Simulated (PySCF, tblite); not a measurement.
# C4H9AlBrCl: geometry, infrared bands and NMR shifts

Wanted: the infrared bands and NMR shifts of C4H9AlBrCl (`CC[C@@H](C)[Al]([Cl])[Br]`), by calculation.

Computed with tblite 0.8.0 and PySCF 2.14.0, with density-fitted response routines of our own, on a single molecule in the gas phase. Atoms count from 0, in the outputs and in this text.

## Step 1: The starting structure

16 atoms, charge 0, multiplicity 1; geometry from: force field or distance geometry start.

Bonds of the start (Å): C0–C1 1.47, C1–C2 1.48, C2–C3 1.51, C2–Al4 1.97, Al4–Cl5 2.19, Al4–Br6 2.38, C0–H7 1.09, C0–H8 1.12, C0–H9 1.12, C1–H10 0.81, C1–H11 1.02, C2–H12 1.11, C3–H13 1.10, C3–H14 1.10, C3–H15 1.13.

## Step 2: Geometry optimisation with GFN2-xTB

Job settings and geometry (Å):

```
{"job": {"kind": "relax", "xc": "GFN2-xTB", "basis": "xTB"}, "charge": 0, "multiplicity": 1}
C     -0.930300    -1.482200    -0.000400
C     -0.471400    -0.415700    -0.899000
C      0.226600     0.759800    -0.343900
C     -0.684200     1.502600     0.596500
Al     1.915900     0.184200     0.499000
Cl     2.165000    -0.065400     2.660700
Br     3.694600    -0.451500    -0.948000
H     -1.878500    -1.202100     0.468500
H     -0.139700    -1.769500     0.732100
H     -1.131200    -2.413200    -0.595900
H     -0.335900    -0.570400    -1.680900
H     -0.254900    -0.695500    -1.856100
H      0.472700     1.465700    -1.159400
H     -1.489900     1.996400     0.036200
H     -1.089100     0.851100     1.391800
H     -0.077300     2.314500     1.087400
```

Started as:

```bash
OMP_NUM_THREADS=1 python probes_run.py task.json out
```

One launch serves the whole session: the jobs run in the order shown.

Log:

```text
step      E/eV     max force
  0    -588.13592  253.832
  1    -610.34731   56.730
  2    -618.01743    9.398
  3    -619.29738    7.244
  4    -620.85042    3.283
  5    -621.32930    2.782
  6    -621.91680    4.438
  7    -622.57873    5.575
  8    -623.08612    4.919
  9    -623.77655    4.641
 10    -624.39506    5.977
 11    -624.80902    3.662
 12    -625.09815    1.732
 13    -625.29182    1.033
 14    -625.32933    0.765
 15    -625.35800    0.905
 16    -625.38113    0.730
 17    -625.39852    0.494
 18    -625.40647    0.504
 19    -625.41346    0.489
 20    -625.41865    0.506
 21    -625.42486    0.484
 22    -625.43068    0.442
 23    -625.43568    0.434
 24    -625.43941    0.390
 25    -625.44275    0.333
 26    -625.44646    0.312
 27    -625.45091    0.300
 28    -625.45617    0.291
 29    -625.46212    0.262
 30    -625.46819    0.227
 31    -625.47339    0.209
 32    -625.47726    0.134
 33    -625.48035    0.145
 34    -625.48363    0.137
 35    -625.48748    0.192
 36    -625.49161    0.193
 37    -625.49530    0.124
 38    -625.49820    0.124
 39    -625.50058    0.124
 40    -625.50258    0.101
 41    -625.50427    0.100
 42    -625.50584    0.088
 43    -625.50739    0.109
 44    -625.50884    0.101
 45    -625.51002    0.090
 46    -625.51102    0.080
 47    -625.51214    0.093
 48    -625.51356    0.112
 49    -625.51530    0.107
 50    -625.51734    0.114
 51    -625.51959    0.127
 52    -625.52207    0.158
 53    -625.52474    0.160
 54    -625.52719    0.129
 55    -625.52906    0.112
 56    -625.53054    0.092
 57    -625.53192    0.091
 58    -625.53346    0.093
 59    -625.53533    0.131
 60    -625.53709    0.106
 61    -625.53825    0.095
 62    -625.53927    0.087
 63    -625.54030    0.088
 64    -625.54156    0.102
 65    -625.54245    0.093
 66    -625.54362    0.070
 67    -625.54439    0.083
 68    -625.54505    0.084
 69    -625.54563    0.079
 70    -625.54637    0.080
 71    -625.54723    0.076
 72    -625.54811    0.066
 73    -625.54889    0.071
 74    -625.54964    0.066
 75    -625.55053    0.083
 76    -625.55151    0.094
 77    -625.55239    0.071
 78    -625.55307    0.055
 79    -625.55358    0.060
 80    -625.55398    0.065
 81    -625.55426    0.053
 82    -625.55442    0.029
 83    -625.55452    0.030
 84    -625.55463    0.035
 85    -625.55478    0.037
 86    -625.55493    0.026
 87    -625.55504    0.022
 88    -625.55512    0.030
 89    -625.55520    0.038
 90    -625.55531    0.042
 91    -625.55546    0.041
 92    -625.55559    0.033
 93    -625.55570    0.026
 94    -625.55579    0.027
 95    -625.55591    0.028
 96    -625.55606    0.033
 97    -625.55624    0.032
 98    -625.55639    0.033
 99    -625.55655    0.037
100    -625.55676    0.046
101    -625.55702    0.044
102    -625.55725    0.030
103    -625.55737    0.021
104    -625.55743    0.020
105    -625.55747    0.017
106    -625.55751    0.014
107    -625.55755    0.014
108    -625.55759    0.013
109    -625.55762    0.013
110    -625.55764    0.014
111    -625.55766    0.012
112    -625.55768    0.009
```

Relaxation path: (not every step is listed)

| step | energy from step 0 (eV) | largest force (eV/Å) |
| --- | --- | --- |
| 0 | 0.0000 | 253.8320 |
| 1 | -22.2114 | 56.7300 |
| 2 | -29.8815 | 9.3981 |
| 3 | -31.1615 | 7.2440 |
| 4 | -32.7145 | 3.2829 |
| 5 | -33.1934 | 2.7816 |
| 6 | -33.7809 | 4.4381 |
| 7 | -34.4428 | 5.5752 |
| 8 | -34.9502 | 4.9192 |
| 17 | -37.2626 | 0.4937 |
| 26 | -37.3105 | 0.3116 |
| 35 | -37.3516 | 0.1917 |
| 44 | -37.3729 | 0.1012 |
| 53 | -37.3888 | 0.1596 |
| 62 | -37.4033 | 0.0872 |
| 71 | -37.4113 | 0.0757 |
| 80 | -37.4181 | 0.0650 |
| 89 | -37.4193 | 0.0377 |
| 98 | -37.4205 | 0.0332 |
| 107 | -37.4216 | 0.0143 |
| 108 | -37.4217 | 0.0135 |
| 109 | -37.4217 | 0.0129 |
| 110 | -37.4217 | 0.0139 |
| 111 | -37.4217 | 0.0119 |
| 112 | -37.4218 | 0.0091 |

Distances of close pairs at the start and the end, largest changes first:

| bond | before (Å) | after (Å) | change (Å) |
| --- | --- | --- | --- |
| H10–H11 | 0.230 | 1.764 | +1.534 |
| C1–H10 | 0.808 | 1.094 | +0.285 |
| Al4–Cl5 | 2.190 | 2.027 | -0.163 |
| Al4–Br6 | 2.379 | 2.270 | -0.110 |
| C1–H11 | 1.020 | 1.095 | +0.075 |
| C1–C2 | 1.476 | 1.538 | +0.063 |
| C0–C1 | 1.468 | 1.520 | +0.051 |
| C2–Al4 | 1.974 | 2.017 | +0.044 |

The final coordinates are the input of the step that follows.

## Step 3: Infrared spectrum with GFN2-xTB

Job settings and geometry (Å):

```
{"job": {"kind": "ir", "xc": "GFN2-xTB", "basis": "xTB"}, "charge": 0, "multiplicity": 1}
C     -0.739350    -1.543625    -0.143050
C     -0.315988    -0.436337    -1.093733
C      0.278328     0.777583    -0.358854
C     -0.761381     1.523935     0.488630
Al     1.794332     0.107544     0.791032
Cl     2.038837     0.508619     2.763056
Br     3.373866    -1.128804    -0.271422
H     -1.588385    -1.243326     0.465497
H      0.096806    -1.782844     0.535441
H     -1.002494    -2.449395    -0.683579
H     -1.176416    -0.121379    -1.691167
H      0.436496    -0.830707    -1.784575
H      0.617653     1.474494    -1.140636
H     -1.631826     1.792529    -0.111269
H     -1.098288     0.920751     1.331222
H     -0.329788     2.439907     0.891998
```

Log:

```text
mode    cm-1     km/mol
  1      30.1      0.21
  2      67.2      1.99
  3      83.5      1.42
  4     107.0      8.70
  5     127.3      1.54
  6     189.2     23.53
  7     194.5      9.06
  8     209.3     14.16
  9     258.8      0.99
 10     295.0      5.25
 11     382.0     20.56
 12     491.5     20.21
 13     556.8     56.90
 14     631.7    124.09
 15     806.9     13.31
 16     865.5      1.27
 17     965.3     11.33
 18    1001.1      2.46
 19    1017.0      5.83
 20    1017.8      1.10
 21    1132.7      3.15
 22    1143.7      4.33
 23    1188.4      5.24
 24    1250.6      4.24
 25    1286.2      2.59
 26    1333.5      1.40
 27    1403.5      4.32
 28    1409.4      2.65
 29    1462.1      1.90
 30    1478.2      3.45
 31    1487.2      5.99
 32    1495.0      5.45
 33    1504.0      0.72
 34    2830.9    185.77
 35    2851.1     27.74
 36    2937.8     59.74
 37    2954.6     41.45
 38    2988.9     67.78
 39    2998.1     24.77
 40    3009.4     15.08
 41    3036.5     26.12
 42    3042.0     16.89
```

The strongest bands and the atoms that carry them (share of the mass-weighted mode):

| cm⁻¹ | km/mol | atoms |
| --- | --- | --- |
| 557 | 56.9 | Al4 50 %, C2 21 %, Cl5 10 % |
| 632 | 124.1 | Al4 56 %, Cl5 18 %, C2 16 % |
| 2831 | 185.8 | H8 93 % |
| 2851 | 27.7 | H12 93 % |
| 2938 | 59.7 | H11 64 %, H10 27 % |
| 2955 | 41.5 | H10 66 %, H11 29 % |
| 2989 | 67.8 | H13 86 % |
| 3036 | 26.1 | H9 54 %, H7 37 % |

## Step 4: Shielding tensors: PBE0/pcSseg-1

The job, as its differences from that of step 3:

```diff
@@ -1,2 +1,2 @@
-{"job": {"kind": "ir", "xc": "GFN2-xTB", "basis": "xTB"}, "charge": 0, "multiplicity": 1}
+{"job": {"kind": "nmr", "xc": "PBE0", "basis": "pcSseg-1"}, "charge": 0, "multiplicity": 1}
 C     -0.739350    -1.543625    -0.143050
```

With the program's defaults for keys left out, this is: GIAO PBE0/pcSseg-1 NMR shielding, non-relativistic, gas phase.

Log:

```text
coarse grid: 62968 points
cycle   1  E = -3433.6245955956  dE = -7.133e-01  |g| = 8.067e-01  |ddm| = 3.585e+00
cycle   2  E = -3433.6121662201  dE =  1.243e-02  |g| = 6.102e-01  |ddm| = 1.050e+00
cycle   3  E = -3433.6864887285  dE = -7.432e-02  |g| = 1.726e-01  |ddm| = 7.307e-01
cycle   4  E = -3433.6939999407  dE = -7.511e-03  |g| = 3.478e-02  |ddm| = 1.899e-01
cycle   5  E = -3433.6942357867  dE = -2.358e-04  |g| = 1.145e-02  |ddm| = 4.218e-02
cycle   6  E = -3433.6942677556  dE = -3.197e-05  |g| = 1.374e-03  |ddm| = 1.211e-02
cycle   7  E = -3433.6942680799  dE = -3.242e-07  |g| = 4.930e-04  |ddm| = 1.847e-03
final grid: 129896 points
cycle   8  E = -3433.6943363850  dE = -6.050e-08  |g| = 6.037e-04  |ddm| = 2.037e-03
cycle   9  E = -3433.6943363593  dE =  2.569e-08  |g| = 7.285e-04  |ddm| = 1.304e-03
cycle  10  E = -3433.6943364514  dE = -9.213e-08  |g| = 3.783e-05  |ddm| = 6.820e-04
cycle  11  E = -3433.6943364518  dE = -3.392e-10  |g| = 9.768e-06  |ddm| = 4.699e-05
converged SCF energy = -3433.6943364518

GIAO shielding tensors (ppm)
atom      isotropic    diamagn.    paramagn.     s11        s22        s33       span
  0 C      161.695     250.389     -88.694    131.273    172.673    181.139     49.866
  1 C      157.107     248.240     -91.132    142.746    158.202    170.375     27.629
  2 C      148.994     250.023    -101.028    124.215    158.125    164.642     40.427
  3 C      169.168     247.365     -78.197    150.850    170.047    186.607     35.756
  4 Al     355.852     795.488    -439.636    318.672    333.155    415.730     97.058
  5 Cl     885.894    1148.782    -262.888    715.730    938.243   1003.711    287.982
  6 Br    2581.090    3125.447    -544.357   2250.803   2598.225   2894.241    643.439
  7 H       29.929      31.326      -1.398     25.857     28.685     35.245      9.388
  8 H       31.819      32.075      -0.256     27.757     32.009     35.691      7.934
  9 H       29.943      29.388       0.555     25.725     26.518     37.585     11.860
 10 H       30.307      31.366      -1.059     25.764     28.167     36.990     11.227
 11 H       29.535      31.888      -2.353     25.543     28.716     34.347      8.803
 12 H       29.964      31.747      -1.782     26.231     28.482     35.179      8.948
 13 H       30.763      30.087       0.676     26.108     27.742     38.440     12.332
 14 H       30.282      31.236      -0.954     26.921     29.273     34.652      7.731
 15 H       30.267      29.662       0.606     25.340     28.795     36.667     11.327
```

Run time: 69 s. Hardware: 1 thread of Arm Neoverse N1, shared host; peak memory 0.85 GiB.

The references, computed at this level on geometries of the same kind, shield at (ppm): ¹H TMS 31.72, ¹³C TMS 186.9, ²⁷Al AlH4- 490.0, ³⁵Cl HCl 950, ⁷⁹Br HBr 2622. Their shielding less the atom's gives the shift. The references are single molecules in the gas phase. Shifts against hydride references such as AlH4− lie on their own scale. Atoms listed in one row are averaged.

| atoms | environment | σ (ppm) | δ (ppm) |
| --- | --- | --- | --- |
| C2 | sp3 CH bonded to Al | 149.0 | 37.9 |
| C1 | sp3 CH2 | 157.1 | 29.8 |
| C0 | methyl carbon | 161.7 | 25.2 |
| C3 | methyl carbon | 169.2 | 17.8 |
| H11 | hydrogen on an sp3 CH2 | 29.54 | 2.18 |
| H12 | hydrogen on an sp3 CH bonded to Al | 29.96 | 1.75 |
| H10 | hydrogen on an sp3 CH2 | 30.31 | 1.41 |
| H13, H14, H15 | hydrogen on a methyl carbon | 30.44 | 1.28 |
| H7, H8, H9 | hydrogen on a methyl carbon | 30.56 | 1.15 |
| Al4 | aluminium bonded to C, Br, Cl | 355.9 | 134.1 |
| Cl5 | chlorine bonded to Al | 886 | 64 |
| Br6 | bromine bonded to Al | 2581 | 41 |

The run also stored atomic charges by several schemes (e):

| atoms | Mulliken | IAO | Hirshfeld | ESP fit |
| --- | --- | --- | --- | --- |
| C0 | -0.29 | -0.40 | -0.11 | -0.32 |
| C1 | -0.23 | -0.24 | -0.07 | 0.00 |
| C2 | -0.62 | -0.42 | -0.15 | 0.17 |
| C3 | -0.22 | -0.41 | -0.13 | -0.23 |
| Al4 | 0.96 | 0.85 | 0.47 | 0.47 |
| Cl5 | -0.32 | -0.32 | -0.17 | -0.23 |
| Br6 | -0.39 | -0.29 | -0.18 | -0.24 |

Mayer bond orders: C0–C1 1.04, C1–C2 1.02, C2–C3 1.01, C2–Al4 0.86, Al4–Cl5 1.06, Al4–Br6 0.94.

## Step 5: Results

| quantity | value |
| --- | --- |
| strongest single infrared mode (GFN2-xTB) | 2831 cm⁻¹, 186 km/mol |
| zero-point energy (GFN2-xTB) | 76.5 kcal/mol |
| ¹³C shifts against TMS (PBE0/pcSseg-1) | 37.9, 29.8, 25.2, 17.8 ppm |
| ¹H shifts against TMS (PBE0/pcSseg-1, means over atoms taken as alike) | 2.18, 1.75, 1.41, 1.28, 1.15 ppm |
| ²⁷Al shifts against AlH4- (PBE0/pcSseg-1) | 134.1 ppm |
| ³⁵Cl shifts against HCl (PBE0/pcSseg-1) | 64 ppm |
| ⁷⁹Br shifts against HBr (PBE0/pcSseg-1) | 41 ppm |

**Reading.** Relaxing lowered the energy by 37.422 eV in 112 steps; the close pair that moved most is H10–H11, from 0.230 to 1.764 Å. No mode is imaginary among the 42: a minimum at this level. The strongest single mode, at 2831 cm⁻¹, moves mainly H8. Unscaled tight-binding wavenumbers are off by several per cent, some by more. Its intensities can rank the bands wrongly. At PBE0/pcSseg-1: The largest span, 643 ppm, is at Br6, where the paramagnetic term is -544 ppm. Spin-orbit coupling is left out, which matters for shieldings and couplings at and beside the heavy atoms.
